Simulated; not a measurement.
This script for a short molecular-dynamics run of Al2Cl2H2, SMILES [AlH2][Al]([Cl])[Cl] with the program through its Python package holds a mistake.

`run_md.py`
```python
import dft as az
import numpy as np


def main() -> None:
    geometry_ang = [
        ("Al", (-0.7224, 0.981, -0.3971)),
        ("Al", (0.6356, -0.884, 0.3394)),
        ("Cl", (1.6185, -0.8007, 2.2903)),
        ("Cl", (0.9541, -2.6434, -0.9618)),
        ("H", (-1.4995, 0.961, -1.8454)),
        ("H", (-0.9443, 2.3221, 0.5285)),
    ]
    al2cl2h2 = az.Crystal.molecule()
    for symbol, xyz in geometry_ang:
        al2cl2h2 = al2cl2h2.atom(symbol, xyz)

    setup = (
        al2cl2h2
        .basis(gaussian="6-31G*")
        .functional("b3lyp")
        .md("nve", timestep=0.25, steps=20, temperature=500, initial_velocities="maxwell_boltzmann", seed=14)
    )
    frames = []
    done = setup.session().plan().execute(on_event=lambda e: frames.append(e["data"]) if e["event"] == "md_step" else None)
    print("t (fs)   E_pot (eV)      E_kin (eV)   T (K)   d(0-1) (A)")
    for f in frames[::1]:
        xyz = np.array(f["positions_ang"])
        print(f"{f['time_fs']:6.2f} {f['lagrangian_ev']:14.5f} {f['e_kin_ev']:10.5f} {f['temperature_k']:8.1f} {np.linalg.norm(xyz[0] - xyz[1]):9.4f}")
    kept = np.array([f["conserved_ev"] for f in frames])
    print(f"conserved energy moves by at most {1000 * np.ptp(kept):.3f} meV")


if __name__ == "__main__":
    main()
```

```console
$ python run_md.py
Traceback (most recent call last):
  File "run_md.py", line 35, in <module>
    main()
    ~~~~^^
  File "run_md.py", line 20, in main
    .basis(gaussian="6-31G*")
     ^^^^^
AttributeError: 'Crystal' object has no attribute 'basis'
```

Find the fault and give the corrected script.

The fault: settings are called on the crystal, without .calculation(). The change:

```diff
--- before
+++ after
@@ -18,3 +18,3 @@
     setup = (
-        al2cl2h2
+        al2cl2h2.calculation()
         .basis(gaussian="6-31G*")
```

The mended script runs so:

Output of `python run_md.py`:
```text
t (fs)   E_pot (eV)      E_kin (eV)   T (K)   d(0-1) (A)
  0.00   -38274.98658    0.25852    500.0    2.4217
  0.25   -38274.98990    0.26183    506.4    2.4206
  0.50   -38274.99307    0.26499    512.5    2.4196
  0.75   -38274.99590    0.26781    518.0    2.4187
  1.00   -38274.99823    0.27013    522.4    2.4178
  1.25   -38274.99989    0.27178    525.6    2.4171
  1.50   -38275.00074    0.27262    527.3    2.4165
  1.75   -38275.00065    0.27252    527.1    2.4159
  2.00   -38274.99952    0.27139    524.9    2.4155
  2.25   -38274.99730    0.26917    520.6    2.4151
  2.50   -38274.99395    0.26582    514.1    2.4149
  2.75   -38274.98950    0.26137    505.5    2.4147
  3.00   -38274.98400    0.25588    494.9    2.4146
  3.25   -38274.97758    0.24947    482.5    2.4146
  3.50   -38274.97038    0.24229    468.6    2.4147
  3.75   -38274.96262    0.23454    453.6    2.4148
  4.00   -38274.95452    0.22645    438.0    2.4151
  4.25   -38274.94636    0.21831    422.2    2.4154
  4.50   -38274.93842    0.21039    406.9    2.4157
  4.75   -38274.93101    0.20299    392.6    2.4162
  5.00   -38274.92439    0.19640    379.8    2.4167
conserved energy moves by at most 0.136 meV
```

Total energies depend on the basis set; only differences at equal settings carry meaning. The trajectory is only some femtoseconds long, so its temperature is not equilibrated; where the script doesn't relax first, it starts from a rough generated geometry. b3lyp holds the VWN-RPA fit, as in Gaussian; the form of ORCA and Turbomole is b3lyp5. The temperature counts the internal degrees of freedom alone. Wall time of the script: 64 s on 1 thread of Arm Neoverse V2, with other jobs on the host, peak memory 0.23 GiB.
